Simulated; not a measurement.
# Te2Pb (3R (MoS2) bulk type): the dielectric function from several functionals

Aim: the dielectric function of Te2Pb (3R (MoS2) bulk type) in the independent-particle picture, and how it depends on the functional. The runs, in order: optics with PBE on 6×6×6; optics with r2SCAN on 6×6×6; optics with LDA on 6×6×6.

Computed with an electronic-structure code (plane waves, PAW; no local fields, no excitons, unless a step's input says otherwise).

1 further run of the same task is left out (it didn't finish).

**1. Starting point**

The structure is trigonal, space group R3m (No. 160). The conventional cell has a = 4.336 Å, b = 4.336 Å, c = 18.305 Å, α = 90.00°, β = 90.00°, γ = 120.00°. Pb (site symmetry 3m) has 6 Te at 3.16 to 3.20 Å as nearest neighbours. Te (site symmetry 3m) has 3 Pb at 3.20 Å and 3 Te at 3.33 Å as nearest neighbours. Te (site symmetry 3m) is surrounded by 3 Pb at 3.16 Å and 3 Te at 3.33 Å.

Structure file:

```
CELL_PARAMETERS angstrom
2.16819 1.25180 6.10155
-2.16819 1.25180 6.10155
0.00000 -2.50361 6.10155
ATOMIC_POSITIONS crystal
Pb 0.99875 0.99875 0.99875
Te 0.44080 0.44080 0.44080
Te 0.22712 0.22712 0.22712
```

The cell was relaxed beforehand with r2SCAN+rVV10; those runs aren't shown. No run includes spin-orbit coupling, which matters for Pb, Te.

**2. Optics, PBE**

Input file input.yaml:

```yaml
crystal:
  lattice:
    - [2.1681873077, 1.2518035258, 6.1015457562]
    - [-2.1681873077, 1.2518035258, 6.1015457562]
    - [0.0, -2.5036070515, 6.1015457562]
  atoms:
    - { symbol: Pb, position: [-0.0012524152, -0.0012524152, -0.0012524152] }
    - { symbol: Te, position: [0.4407994832, 0.4407994832, 0.4407994832] }
    - { symbol: Te, position: [0.2271195988, 0.2271195988, 0.2271195988] }
kpoints:
  mp_grid: { grid: [6, 6, 6] }
hamiltonian:
  xc: pbe
scf:
  occupations: { method: fermi_dirac, width: 0.02 }
output:
  optics: { e_range: [0, 12], de: 0.05, sigma: 0.1 }
```

On the command line:

```console
dft run input.yaml --threads 4 --pin off --max-ram 3686MiB --backend cpu --events-out ev --progress --plain --runs-dir out
```

The log of the run:

```text
Warning: RAYON_NUM_THREADS=4 ignored (pool sized by the plan → 4); use --threads N
basis.fft_grid_basis auto: the FFT boxes are laid along the combinations [[1, 0, -1], [0, 1, -1], [0, 0, 1]] of the cell's own vectors, 4.336, 4.336 and 6.595 Å long. The dense box has 30×30×45 points. Along the cell's own vectors, as sized, it would have 45×45×45, 2.25 times as many. Of the 6 symmetry operations that the crystal satisfies within crystal.symmetry.tolerance (time reversal apart; of a slab, those that keep its plane) the dense box along the cell's own vectors carries 6, and the one as laid loses 4 of those. basis.fft_grid_basis: typed keeps the cell's own vectors: state it where this run's energies or levels are differenced outside the engine with another run's, or held beside a run that keeps those vectors.
Engine: dft, aarch64-unknown-linux-gnu
Pseudopotentials: kind: paw
Pseudopotential: Pb, paw, valence charge 14, recommended cutoff 420 eV (normal), Pb.paw
Pseudopotential: Te, paw, valence charge 16, recommended cutoff 420 eV (normal), Te.paw
Functional definition: PBE
  parameter kappa = 0.804
  parameter beta = 0.06672455060314922
  exchange = pbe_x(kappa = kappa, mu = beta*pi^2/3)
  correlation = pbe_c(beta = beta)
Crystal: 3 atoms, lattice volume = 99.363 Å³
Basis set: ecut = 420 eV, 1941 PW (Γ), FFT grids on a1−a3, a2−a3, a3
Bands: 28, of which v1, the nominal top of the filled ones, is band 23 counted from 1 (22 counted from 0)
Symmetry: 6 space group operations
Space group: R3m (ITA 160), of the structure as read, at distance tolerance 4.6e-5 Å
k-points: 32 of 216 (time reversal used)
Non-local potential: Pb, projectors of the file, l = 0: 2, l = 1: 2, l = 2: 2, l = 3: 2
Non-local potential: Te, projectors of the file, l = 0: 2, l = 1: 2, l = 2: 2, l = 3: 2
PAW form: soft (Blöchl's): semilocal exchange-correlation on the pseudo side does not see the compensation charge
PAW one-centre angular grid: Pb, 590 points (default); XC on 64 Gauss nodes
PAW one-centre angular grid: Te, 590 points (default); XC on 64 Gauss nodes
Initial density: superposition of atomic densities (neutral atoms: chi_scale 0, normalization atom), corrected by the library's trained network
Initial wavefunctions: pseudopotential atomic-orbital guess
Functional: x = pbe(κ = 0.804, μ = 0.2195149727645171), c = pbe(β = 0.06672455060314922)
SCF iter   1: F=—  HF=-25866.345348 eV  |F-HF|=—  |Δ(HF+E_count)|=         —  Δρ=1.80e-3  dr2=7.19e-3  ethr=1.77e-3  ⟨swp⟩=8.1  Hψ=4296  notcnv=0
preconditioner: auto → LDOS  [insulator: Δε(μ)=0.048 eV  Ē_g=12.791 eV  σ=0.020 eV  W_gap=0.53  n_scr=28 (ndim 8)  ℏωp=19.0 eV  f_vac=0.021  D(μ)=1.96/eV (n_scr^D=14)  ε∞_Penn≈3.2  β→1.0]
SCF iter   2: F=—  HF=-25866.342171 eV  |F-HF|=—  |Δ(HF+E_count)|=   3.18e-3  Δρ=6.24e-4  dr2=6.59e-4  ethr=1.56e-5  ⟨swp⟩=3.2  Hψ=2023  notcnv=0  defer=12
SCF iter   3: F=—  HF=-25866.342114 eV  |F-HF|=—  |Δ(HF+E_count)|=   5.61e-5  Δρ=4.45e-4  dr2=2.46e-4  ethr=1.43e-6  ⟨swp⟩=2.0  Hψ=1711  notcnv=0  defer=12
SCF iter   4: F=—  HF=-25866.342009 eV  |F-HF|=—  |Δ(HF+E_count)|=   1.06e-4  Δρ=8.03e-5  dr2=7.88e-6  ethr=5.35e-7  ⟨swp⟩=2.0  Hψ=1620  notcnv=0  defer=12
SCF iter   5: F=—  HF=-25866.342007 eV  |F-HF|=—  |Δ(HF+E_count)|=   1.59e-6  Δρ=3.51e-5  dr2=1.58e-6  ethr=1.71e-8  ⟨swp⟩=2.0  Hψ=1621  notcnv=0  defer=12
SCF iter   6: F=—  HF=-25866.342011 eV  |F-HF|=—  |Δ(HF+E_count)|=   3.79e-6  Δρ=6.64e-6  dr2=2.87e-8  ethr=3.43e-9  ⟨swp⟩=2.0  Hψ=1625  notcnv=0  defer=12
SCF iter   7: F=—  HF=-25866.342011 eV  |F-HF|=—  |Δ(HF+E_count)|=   5.20e-8  Δρ=2.11e-6  dr2=6.34e-9  ethr=6.24e-11  ⟨swp⟩=2.0  Hψ=1305  notcnv=0  defer=12
SCF iter   8: F=—  HF=-25866.342011 eV  |F-HF|=—  |Δ(HF+E_count)|=   1.10e-9  Δρ=4.83e-7  dr2=1.42e-10  ethr=1.38e-11  ⟨swp⟩=2.0  Hψ=1298  notcnv=0  defer=12
SCF iter   9: F=-25866.342011 eV  HF=-25866.342011 eV  |F-HF|=7.28e-12  |Δ(HF+E_count)|=  2.58e-10  Δρ=9.16e-8  dr2=7.35e-12  ethr=1.00e-12  ⟨swp⟩=3.8  Hψ=2866  notcnv=0
SCF 1 converged in 9 iterations: F = -25866.342011 eV  dr2 = 7.35e-12
Optics k sum: 0 of 32 k-points
[...]
SCF converged after 9 iterations
Free energy (F): -25866.342011 eV
Harris-Foulkes:  -25866.342011 eV  (|F-HF|=7.28e-12)
Internal energy: -25866.339386 eV  (E = F + TS)
E sigma→0 (E₀):  -25866.340698 eV
Entropy (-TS):   -0.002625 eV (-0.875 meV/atom)
Fermi energy:    8.981766 eV
--- Per-component energies (eV) ---
  E_band       = -571.763826
  E_kinetic    = 649.089737
  E_local      = -3602.248573  (includes V_loc(G=0)·N_el)
  E_nonlocal   = -270.820297
  E_hartree    = 2043.090441
  E_xc         = -468.864337
  E_vxc        = -340.031841  (∫ρ·V_xc dr)
  E_paw        = -19729.810797  (= ΣΔE_a)
  E_vpaw       = -1093.933384  (= ΣTr[D̂ρ^β])
  E_aug_tail   = -0.000349  (compensation charges beyond the density's cutoff)
  E_ewald      = -4486.775209
  E_smearing   = -0.002625  (= −TS)
  E_closure    = 0.000000  (closes the sum)
  Σ components = -25866.342011   (vs F -25866.342011, Δ=0.00e0)
--- Band table (eV; the first three rows and the last of 32) ---
  k-point 0: bands = ["-27.8818", "-27.8639", "-27.8639", "-27.8106", "-27.8106", "-27.7806", "-27.7653", "-27.7653", "-27.7301", "-27.7301", "-7.7656", "-7.7656", "-7.7427", "-7.7427", "-7.7421", "-3.6855", "-1.0803", "1.1020", "7.4169", "7.7720", "7.7720", "8.3439", "8.3439", "8.3632", "11.9421", "11.9421", "13.1598", "15.1985"]
  k-point 1: bands = ["-27.8817", "-27.8640", "-27.8638", "-27.8104", "-27.8102", "-27.7804", "-27.7659", "-27.7654", "-27.7302", "-27.7298", "-7.7700", "-7.7561", "-7.7535", "-7.7444", "-7.7364", "-3.4510", "-1.0636", "1.2242", "5.8325", "6.5218", "7.4301", "8.1570", "8.9263", "9.7508", "11.5589", "12.3467", "12.5768", "14.6512"]
  k-point 2: bands = ["-27.8814", "-27.8641", "-27.8636", "-27.8098", "-27.8092", "-27.7799", "-27.7671", "-27.7657", "-27.7303", "-27.7292", "-7.7803", "-7.7741", "-7.7481", "-7.7366", "-7.7242", "-2.8299", "-1.0687", "1.1202", "4.7844", "5.6573", "7.0006", "7.6704", "8.1133", "9.5900", "10.9232", "12.9363", "13.1402", "15.1936"]
  k-point 31: bands = ["-27.8821", "-27.8640", "-27.8640", "-27.8106", "-27.8106", "-27.7804", "-27.7651", "-27.7651", "-27.7301", "-27.7301", "-7.7657", "-7.7657", "-7.7425", "-7.7425", "-7.7406", "-3.0096", "-2.5714", "2.5627", "6.4110", "7.3324", "7.3324", "9.1130", "9.1130", "9.8209", "11.5600", "11.5600", "11.6320", "12.9956"]
```

It took 56 s on 4 threads of Arm Neoverse V1, shared host; peak memory 0.83 GiB.

optics.tsv begins:

```
# eps2_relative_error = 0.0034
# drude_weight_relative_error = 0.0078
# drude_damping_ev = 0e0
# drude_plasma_energy_squared_ev2(xx yy zz xy xz yz) = 19.570347 19.570347 59.694443 0.000000 -0.000000 0.000000
# drude_plasma_energy_ev(xx yy zz) = 4.423839 4.423839 7.726218
# f_sum_n_eff(xx yy zz) = 13.858229 13.858229 14.808195 of n_electrons = 46.000000
# n_bands = 28
# valid_up_to_ev = 3.583767
```

The dielectric function from optics.tsv (yy equals xx), one row in 3, cut at 3.5 eV, above which the bands summed leave lines out:

```tsv
E (eV)	ε₂ xx	ε₂ zz	ε₁ xx	ε₁ zz
0.05	23.84	34.90	-7717.40	-23643.00
0.20	52.42	118.09	-416.16	-1285.60
0.35	55.86	185.19	-117.59	-380.57
0.50	50.42	181.36	-49.99	-201.66
0.65	46.67	146.19	-31.44	-193.08
0.80	40.78	75.67	-24.23	-158.19
0.95	33.90	40.79	-23.60	-120.94
1.10	23.82	20.70	-21.17	-89.54
1.25	16.95	12.24	-15.83	-66.18
1.40	13.01	8.70	-10.79	-50.28
1.55	11.54	6.63	-6.49	-39.57
1.70	11.13	4.60	-4.22	-31.06
1.85	10.27	4.16	-3.34	-23.39
2.00	7.64	5.28	-1.73	-18.18
2.15	6.67	5.86	2.18	-14.88
2.30	8.12	6.26	5.74	-11.81
2.45	11.64	7.41	7.59	-9.10
2.60	15.12	9.63	6.44	-8.03
2.75	16.58	10.52	3.66	-8.97
2.90	15.62	9.82	1.61	-9.59
3.05	14.94	8.91	2.27	-9.63
3.20	18.12	7.79	1.85	-9.25
3.35	18.84	7.12	-2.57	-8.47
3.50	16.78	6.85	-5.77	-7.81
```

Tallest peaks of ε₂ in the range shown (mean of the periodic axes): 99.0 at 0.35 eV, 94.2 at 0.55 eV, 15.1 at 3.30 eV.

**3. Optics, r2SCAN**

Edit input.yaml of step 2 so:

```diff
@@ -12,3 +12,3 @@
 hamiltonian:
-  xc: pbe
+  xc: r2scan
 scf:
```

On the command line:

```console
dft run input.yaml --threads 4 --pin off --max-ram 3686MiB --backend cpu --events-out ev --progress --plain --runs-dir out
```

The log of the run:

```text
Warning: RAYON_NUM_THREADS=4 ignored (pool sized by the plan → 4); use --threads N
basis.fft_grid_basis auto: the FFT boxes are laid along the combinations [[1, 0, -1], [0, 1, -1], [0, 0, 1]] of the cell's own vectors, 4.336, 4.336 and 6.595 Å long. The dense box has 32×32×50 points. Along the cell's own vectors, as sized, it would have 50×50×50, 2.44 times as many. Of the 6 symmetry operations that the crystal satisfies within crystal.symmetry.tolerance (time reversal apart; of a slab, those that keep its plane) the dense box along the cell's own vectors carries 6, and the one as laid loses 4 of those. basis.fft_grid_basis: typed keeps the cell's own vectors: state it where this run's energies or levels are differenced outside the engine with another run's, or held beside a run that keeps those vectors.
[... 2 set-up lines as earlier in the session ...]
Pseudopotential: Pb, paw, valence charge 14, recommended cutoff 500 eV (meta_gga), Pb.paw
Pseudopotential: Te, paw, valence charge 16, recommended cutoff 500 eV (meta_gga), Te.paw
Functional definition: r2SCAN
  parameter k0 = 0.174
  parameter k1 = 0.065
  parameter a1 = 4.9479
  exchange = r2scan_x(k0 = k0, k1 = k1, a1 = a1)
  correlation = r2scan_c
Crystal: 3 atoms, lattice volume = 99.363 Å³
Basis set: ecut = 500 eV, 2489 PW (Γ), FFT grids on a1−a3, a2−a3, a3, exchange–correlation on 128×128×200 points (64 copies of the dense FFT grid, shifted against one another)
Bands: 28, of which v1, the nominal top of the filled ones, is band 23 counted from 1 (22 counted from 0)
[... 2 set-up lines as earlier in the session ...]
k-points: 32 of 216 (time reversal used)
[... 3 set-up lines as earlier in the session ...]
PAW frozen core: Pb, regenerated for the run's functional (the file was generated under x = pbe(κ = 0.804, μ = 0.2195149727645171), c = pbe(β = 0.06672455060314922))
PAW frozen core: Te, regenerated for the run's functional (the file was generated under x = pbe(κ = 0.804, μ = 0.2195149727645171), c = pbe(β = 0.06672455060314922))
PAW one-centre angular grid: Pb, 590 points (default); XC on 160 Gauss nodes
PAW one-centre angular grid: Te, 590 points (default); XC on 160 Gauss nodes
[... 2 set-up lines as earlier in the session ...]
Functional: x = r2scan, c = r2scan; τ floored in thin density (d = 2e-4 eV/Å³)
SCF iter   1: F=—  HF=-25910.570633 eV  |F-HF|=—  |Δ(HF+E_count)|=         —  Δρ=4.65e-3  dr2=1.58e-2  dr2_τ=1.04e-3  ethr=1.77e-3  ⟨swp⟩=8.1  Hψ=4444  notcnv=0
preconditioner: auto → LDOS  [insulator: Δε(μ)=0.056 eV  Ē_g=13.457 eV  σ=0.020 eV  W_gap=0.60  n_scr=28 (ndim 8)  ℏωp=19.0 eV  f_vac=0.021  D(μ)=2.00/eV (n_scr^D=14)  ε∞_Penn≈3.0  β→1.0]
SCF iter   2: F=—  HF=-25910.584611 eV  |F-HF|=—  |Δ(HF+E_count)|=   1.40e-2  Δρ=2.34e-3  dr2=5.84e-3  dr2_τ=1.01e-4  ethr=3.43e-5  ⟨swp⟩=3.0  Hψ=1846  notcnv=0  defer=15
SCF iter   3: F=—  HF=-25910.582541 eV  |F-HF|=—  |Δ(HF+E_count)|=   2.07e-3  Δρ=5.38e-4  dr2=5.75e-4  dr2_τ=4.86e-6  ethr=1.27e-5  ⟨swp⟩=3.0  Hψ=1544  notcnv=0  defer=15
SCF iter   4: F=—  HF=-25910.582546 eV  |F-HF|=—  |Δ(HF+E_count)|=   5.14e-6  Δρ=1.50e-4  dr2=3.36e-5  dr2_τ=9.60e-7  ethr=1.25e-6  ⟨swp⟩=2.2  Hψ=1164  notcnv=0  defer=15
SCF iter   5: F=—  HF=-25910.582541 eV  |F-HF|=—  |Δ(HF+E_count)|=   5.03e-6  Δρ=7.71e-5  dr2=1.13e-5  dr2_τ=3.60e-7  ethr=7.31e-8  ⟨swp⟩=2.0  Hψ=1618  notcnv=0  defer=15
SCF iter   6: F=—  HF=-25910.582540 eV  |F-HF|=—  |Δ(HF+E_count)|=   1.60e-6  Δρ=1.65e-5  dr2=7.98e-7  dr2_τ=1.01e-8  ethr=2.47e-8  ⟨swp⟩=2.0  Hψ=1615  notcnv=0  defer=15
SCF iter   7: F=—  HF=-25910.582543 eV  |F-HF|=—  |Δ(HF+E_count)|=   3.47e-6  Δρ=4.11e-6  dr2=2.44e-8  dr2_τ=4.39e-10  ethr=1.73e-9  ⟨swp⟩=2.0  Hψ=1077  notcnv=0  defer=15
SCF iter   8: F=—  HF=-25910.582543 eV  |F-HF|=—  |Δ(HF+E_count)|=   6.14e-9  Δρ=1.25e-6  dr2=1.32e-9  dr2_τ=4.58e-11  ethr=5.30e-11  ⟨swp⟩=2.0  Hψ=1463  notcnv=0  defer=15
SCF iter   9: F=—  HF=-25910.582543 eV  |F-HF|=—  |Δ(HF+E_count)|=   1.34e-9  Δρ=3.66e-7  dr2=1.49e-10  dr2_τ=7.94e-12  ethr=2.87e-12  ⟨swp⟩=2.0  Hψ=1458  notcnv=0  defer=15
SCF iter  10: F=—  HF=-25910.582543 eV  |F-HF|=—  |Δ(HF+E_count)|=  3.64e-12  Δρ=1.35e-7  dr2=1.33e-11  dr2_τ=9.15e-13  ethr=1.00e-12  ⟨swp⟩=2.7  Hψ=1481  notcnv=0  defer=15
SCF iter  11: F=-25910.582543 eV  HF=-25910.582543 eV  |F-HF|=1.09e-11  |Δ(HF+E_count)|=  1.46e-11  Δρ=4.31e-8  dr2=1.82e-12  dr2_τ=9.17e-14  ethr=1.00e-12  ⟨swp⟩=5.3  Hψ=2443  notcnv=0
SCF 1 converged in 11 iterations: F = -25910.582543 eV  dr2 = 1.82e-12
Optics k sum: 0 of 32 k-points
[...]
SCF converged after 11 iterations
Free energy (F): -25910.582543 eV
Harris-Foulkes:  -25910.582543 eV  (|F-HF|=1.09e-11)
Internal energy: -25910.579495 eV  (E = F + TS)
E sigma→0 (E₀):  -25910.581019 eV
Entropy (-TS):   -0.003048 eV (-1.016 meV/atom)
Fermi energy:    8.853091 eV
--- Per-component energies (eV) ---
  E_band       = -605.516637
  E_kinetic    = 647.981103
  E_local      = -3603.758857  (includes V_loc(G=0)·N_el)
  E_nonlocal   = -270.113991
  E_hartree    = 2044.695252
  E_xc         = -437.674579
  E_vxc        = -367.355241  (∫ρ·V_xc dr)
  E_paw        = -19806.468369  (= ΣΔE_a)
  E_vpaw       = -1125.943106  (= ΣTr[D̂ρ^β])
  E_aug_tail   = -0.000058  (compensation charges beyond the density's cutoff)
  E_vtau       = 24.282945  (kinetic-family band-sum trace: ∫τ·v_τ [+ j·A + Jᵃ·Aᵃ] dr)
  E_ewald      = -4486.775209
  E_core_change = 1.535213  (= ΣΔE_core)
  E_smearing   = -0.003048  (= −TS)
  E_closure    = -0.000000  (closes the sum)
  Σ components = -25910.582543   (vs F -25910.582543, Δ=0.00e0)
--- Band table (eV; the first three rows and the last of 32) ---
  k-point 0: bands = ["-28.8942", "-28.8760", "-28.8760", "-28.8182", "-28.8182", "-28.7974", "-28.7803", "-28.7803", "-28.7418", "-28.7418", "-8.5770", "-8.5770", "-8.5512", "-8.5512", "-8.5498", "-4.3477", "-1.5573", "0.6928", "7.3198", "7.5033", "7.5033", "8.1187", "8.1187", "8.3326", "11.9899", "11.9899", "13.3584", "15.5708"]
  k-point 1: bands = ["-28.8940", "-28.8761", "-28.8758", "-28.8179", "-28.8176", "-28.7971", "-28.7812", "-28.7805", "-28.7419", "-28.7414", "-8.5817", "-8.5672", "-8.5631", "-8.5531", "-8.5441", "-4.0994", "-1.5391", "0.8296", "5.5579", "6.2870", "7.1581", "7.9260", "8.8278", "9.6735", "11.6500", "12.4128", "12.7376", "14.9425"]
  k-point 2: bands = ["-28.8937", "-28.8762", "-28.8755", "-28.8171", "-28.8164", "-28.7963", "-28.7830", "-28.7809", "-28.7420", "-28.7408", "-8.5928", "-8.5857", "-8.5572", "-8.5471", "-8.5318", "-3.4397", "-1.5428", "0.7195", "4.4533", "5.3763", "6.7168", "7.4306", "7.9949", "9.5043", "11.0320", "13.0955", "13.2471", "15.5022"]
  k-point 31: bands = ["-28.8946", "-28.8762", "-28.8762", "-28.8183", "-28.8183", "-28.7971", "-28.7801", "-28.7801", "-28.7418", "-28.7418", "-8.5771", "-8.5771", "-8.5510", "-8.5510", "-8.5483", "-3.6292", "-3.1677", "2.3528", "6.0992", "7.0410", "7.0410", "8.9302", "8.9302", "9.8057", "11.5802", "11.5802", "11.9245", "13.2972"]
```

Run time: 2.1 min. Hardware: 4 threads of Arm Neoverse V1, shared host; peak memory 1 GiB.

From the head of optics.tsv:

```
# eps2_relative_error = 0.0037
# drude_weight_relative_error = 0.0062
# drude_damping_ev = 0e0
# drude_plasma_energy_squared_ev2(xx yy zz xy xz yz) = 19.027124 19.027124 59.804525 0.000000 -0.000000 0.000000
# drude_plasma_energy_ev(xx yy zz) = 4.362009 4.362009 7.733339
# f_sum_n_eff(xx yy zz) = 14.357994 14.357994 15.359017 of n_electrons = 46.000000
# n_bands = 28
# valid_up_to_ev = 4.066955
```

The dielectric function from optics.tsv (yy equals xx), one row in 6 (narrow peaks fall between the rows), cut at 4.0 eV, above which the bands summed leave lines out:

```
E (eV)  ε₂ xx   ε₂ zz     ε₁ xx      ε₁ zz
  0.05  24.26   32.99  -7506.30  -23701.00
  0.35  50.79  172.61   -116.13    -364.54
  0.65  41.70  165.66    -23.28    -166.92
  0.95  36.11   48.10    -17.80    -127.07
  1.25  19.95   13.82    -17.43     -70.62
  1.55  11.45    6.77     -8.53     -41.93
  1.85  10.06    3.29     -4.03     -26.16
  2.15   6.40    4.49     -1.46     -15.28
  2.45   6.71    5.41      4.70     -10.01
  2.75  12.29    9.53      6.85      -5.53
  3.05  14.36   10.38      2.15      -8.94
  3.35  12.75    7.81      2.47      -9.14
  3.65  18.03    6.35     -1.20      -7.57
  3.95  12.27    6.00     -7.01      -6.94
```

Tallest peaks of ε₂ in the range shown (mean of the periodic axes): 91.4 at 0.35 eV, 85.5 at 0.60 eV, 14.1 at 3.65 eV.

[end of part 1 of 2]
